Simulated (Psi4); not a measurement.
# BH3Br− (SMILES [BH3-]Br) at FNO-MP3/pcseg-2 (fitted SCF)

What is the energy difference between two shapes of BH3Br− at FNO-MP3/pcseg-2 (fitted SCF)? 

Program for the calculation: Psi4 1.11.

5 further runs of the same task are left out: 2 that didn't finish, 3 set aside as unsound or not needed.

**1. Starting point**

The species is BH3Br− (5 atoms), meant as a singlet with charge -1. SMILES: `[BH3-]Br`. Geometry: relaxed at GFN2-xTB.

Bond lengths: B1–Br2 2.026 Å, B1–H3 1.211 Å, B1–H4 1.211 Å, B1–H5 1.211 Å. Angles: Br2–B1–H3 107.6°, Br2–B1–H4 107.5°, Br2–B1–H5 107.6°, H3–B1–H4 111.3°, H3–B1–H5 111.3°, H4–B1–H5 111.3°.

**2. A single-point energy at FNO-MP3/pcseg-2 (fitted SCF)**

bbrh3.py

```python
import psi4

psi4.set_memory('1600 MB')
psi4.set_num_threads(1)
psi4.set_output_file('output.dat', False)

molecule = psi4.geometry("""
-1 1
B      0.19944170    -0.08942184     0.27537089
Br    -1.97321422     0.88393829    -2.72371896
H      2.33201652    -0.41044851    -0.49191461
H     -0.66620405    -2.01573306     1.15847770
H      0.10796005     1.63166513     1.78180387
units au
no_reorient
no_com
""")

psi4.set_options({
    'reference': 'rhf',
    'scf_type': 'df',
    'freeze_core': True,
    'mp_type': 'conv',
})

e_tot, wfn = psi4.energy("fno-mp3/pcseg-2", return_wfn=True)
print(f'total energy {e_tot:.8f} hartree = {e_tot * 27.211386:.5f} eV')
for k, v in sorted(psi4.core.scalar_variables().items()):
    print(f'{k:45s} {v:18.10f}')
```

Started as:

```console
$ python bbrh3.py
```

output.dat:

```text
[...]
  Running in c1 symmetry.
[...]
  Nuclear repulsion =   73.969301091074627
[...]
  Multiplicity = 1
[...]
  Nalpha       = 22
  Nbeta        = 22
[...]
    Number of basis functions: 115
[...]
   @DF-RHF iter   1: -2598.70096403548041   -2.06664e+00   8.58903e-03 ADIIS/DIIS
[...]
   @DF-RHF iter  10: -2598.92180210527567   -2.72848e-12   2.14406e-09 DIIS
[...]
    Orbital Energies [Eh]
    ---------------------
    Doubly Occupied:
       1A   -489.662709     2A    -64.838960     3A    -58.194476
       4A    -58.194079     5A    -58.194079     6A     -9.577508
       7A     -7.357709     8A     -7.188496     9A     -7.185829
      10A     -7.185829    11A     -2.932168    12A     -2.930772
      13A     -2.930772    14A     -2.927401    15A     -2.927401
      16A     -0.777842    17A     -0.477283    18A     -0.272222
      19A     -0.272183    20A     -0.235567    21A     -0.172916
      22A     -0.172906
[...]
  @DF-RHF Final Energy: -2598.92180210527567
   => Energetics <=
    Nuclear Repulsion Energy =             73.9693010910746267
    One-Electron Energy =               -3776.5639914697067070
    Two-Electron Energy =                1103.6728882733564205
    Total Energy =                      -2598.9218021052756740
[...]
 Multipole Moments:
 ------------------------------------------------------------------------------------
     Multipole            Electronic (a.u.)      Nuclear  (a.u.)        Total (a.u.)
 ------------------------------------------------------------------------------------
 L = 1.  Multiply by 2.5417464519 to convert [e a0] to [Debye]
 Dipole X            :         67.0287137          -66.2915167            0.7371970
 Dipole Y            :        -30.0264648           29.6962145           -0.3302503
 Dipole Z            :         92.5225166          -91.5049422            1.0175744
 Magnitude           :                                                    1.2992238
[...]
      * MP2 total energy:                  -2599.290515122824
[...]
      * MP2 total energy:                  -2599.290515122824
[...]
      * MP3 total energy:                  -2599.314223486865
[...]
```

The script printed:

```text
total energy -2599.31422349 hartree = -70730.94267 eV
CURRENT CORRELATION ENERGY                         -0.3924213816
CURRENT ENERGY                                  -2599.3142234869
CURRENT REFERENCE ENERGY                        -2598.9218021053
DD SOLVATION ENERGY                                 0.0000000000
HF KINETIC ENERGY                                2602.3051341009
HF POTENTIAL ENERGY                             -5201.2269362061
HF TOTAL ENERGY                                 -2598.9218021053
HF VIRIAL RATIO                                     1.9986998711
MP2 CORRELATION ENERGY                             -0.3687130175
MP2 DOUBLES ENERGY                                 -0.3687130175
MP2 OPPOSITE-SPIN CORRELATION ENERGY               -0.2777252843
MP2 SAME-SPIN CORRELATION ENERGY                   -0.0909877333
MP2 SINGLES ENERGY                                  0.0000000000
MP2 TOTAL ENERGY                                -2599.2905151228
MP2.5 CORRELATION ENERGY                           -0.3805671996
MP2.5 DOUBLES ENERGY                               -0.3805671996
MP2.5 OPPOSITE-SPIN CORRELATION ENERGY             -0.2909358159
MP2.5 SAME-SPIN CORRELATION ENERGY                 -0.0896313837
MP2.5 SINGLES ENERGY                                0.0000000000
MP2.5 TOTAL ENERGY                              -2599.3023693048
MP3 CORRELATION ENERGY                             -0.3924213816
MP3 DOUBLES ENERGY                                 -0.3924213816
MP3 OPPOSITE-SPIN CORRELATION ENERGY               -0.3041463475
MP3 SAME-SPIN CORRELATION ENERGY                   -0.0882750341
MP3 SINGLES ENERGY                                  0.0000000000
MP3 TOTAL ENERGY                                -2599.3142234869
NUCLEAR REPULSION ENERGY                           73.9693010911
ONE-ELECTRON ENERGY                             -3776.5639914697
PCM POLARIZATION ENERGY                             0.0000000000
PE ENERGY                                           0.0000000000
SCF ITERATION ENERGY                            -2598.9218021053
SCF ITERATIONS                                     10.0000000000
SCF TOTAL ENERGY                                -2598.9218021053
TWO-ELECTRON ENERGY                              1103.6728882734
```

It took 14 s on 1 thread of INTEL XEON PLATINUM 8581C at 2.30GHz (Emerald Rapids), shared host; peak memory 1.4 GiB.

**3. The distorted shape at the same level**

calc.dat

```
memory 1.6 GB

molecule {
  -1 1
  B
  Br 1 R2
  H 1 R3 2 A3
  H 1 R4 3 A4 2 D4
  H 1 R5 4 A5 3 D5

  R2 = 2.025219
  R3 = 1.241631
  A3 = 111.4481
  R4 = 1.182579
  A4 = 112.66486
  D4 = 119.4121
  R5 = 1.198149
  A5 = 113.40446
  D5 = -118.36657
  no_reorient
  no_com
}

set {
  reference   rhf
  scf_type    df
  freeze_core true
  mp_type     conv
}

e, wfn = energy("fno-mp3/pcseg-2", return_wfn=True)
print_variables()
```

Started as:

```console
$ psi4 calc.dat calc.out -n 1
```

calc.out:

```text
[...]
  Running in c1 symmetry.
[...]
  Nuclear repulsion =   73.913273565324332
[...]
  Multiplicity = 1
[...]
  Nalpha       = 22
  Nbeta        = 22
[...]
    Number of basis functions: 115
[...]
   @DF-RHF iter   1: -2598.69892221631017   -2.06231e+00   8.58502e-03 DIIS/ADIIS
[...]
   @DF-RHF iter  10: -2598.91969169792128   -1.00044e-11   4.08615e-09 DIIS
[...]
    Orbital Energies [Eh]
    ---------------------
    Doubly Occupied:
       1A   -489.664277     2A    -64.840499     3A    -58.196022
       4A    -58.195624     5A    -58.195617     6A     -9.579018
       7A     -7.356132     8A     -7.190017     9A     -7.187347
      10A     -7.187319    11A     -2.933701    12A     -2.932311
      13A     -2.932275    14A     -2.928895    15A     -2.928894
      16A     -0.778944    17A     -0.478811    18A     -0.280970
      19A     -0.261050    20A     -0.238507    21A     -0.176132
      22A     -0.170458
[...]
  @DF-RHF Final Energy: -2598.91969169792128
   => Energetics <=
    Nuclear Repulsion Energy =             73.9132735653243316
    One-Electron Energy =               -3776.4002909430996624
    Two-Electron Energy =                1103.5673256798540933
    Total Energy =                      -2598.9196916979212801
[...]
 Multipole Moments:
 ------------------------------------------------------------------------------------
     Multipole            Electronic (a.u.)      Nuclear  (a.u.)        Total (a.u.)
 ------------------------------------------------------------------------------------
 L = 1.  Multiply by 2.5417464519 to convert [e a0] to [Debye]
 Dipole X            :         -0.1138043            0.0831917           -0.0306127
 Dipole Y            :         -0.1276127            0.0649380           -0.0626747
 Dipole Z            :          8.5684079           -6.9512993            1.6171086
 Magnitude           :                                                    1.6186122
[...]
      * MP2 total energy:                  -2599.288592362202
[...]
      * MP2 total energy:                  -2599.288592362202
[...]
      * MP3 total energy:                  -2599.312305057867
[...]
```

Run time: 14 s. Hardware: 1 thread of INTEL XEON PLATINUM 8581C at 2.30GHz (Emerald Rapids), shared host; peak memory 1.4 GiB.

**4. What came out**

Level: FNO-MP3/pcseg-2 (fitted SCF), 10 core orbitals frozen.

| quantity | value |
| --- | --- |
| first shape: total energy | -2599.31422 Eh |
| first shape: HOMO energy (Hartree–Fock orbitals) | -4.71 eV |
| first shape: LUMO energy (Hartree–Fock orbitals) | 8.20 eV |
| first shape: HOMO–LUMO gap (to an unbound level, set by the basis) | 12.90 eV |
| first shape: correlation energy (10 core orbitals frozen) | -392.4 mEh |
| distorted shape: total energy | -2599.31231 Eh |
| distorted shape: HOMO energy (Hartree–Fock orbitals) | -4.64 eV |
| distorted shape: LUMO energy (Hartree–Fock orbitals) | 8.19 eV |
| distorted shape: HOMO–LUMO gap (to an unbound level, set by the basis) | 12.83 eV |
| distorted shape: correlation energy (10 core orbitals frozen) | -392.6 mEh |
| energy change with the atoms displaced | 0.052 eV |

**Reading.** With the atoms displaced the energy rises by 0.05 eV (1.2 kcal/mol). The first shape isn't relaxed at this level, so the change isn't measured from a minimum.
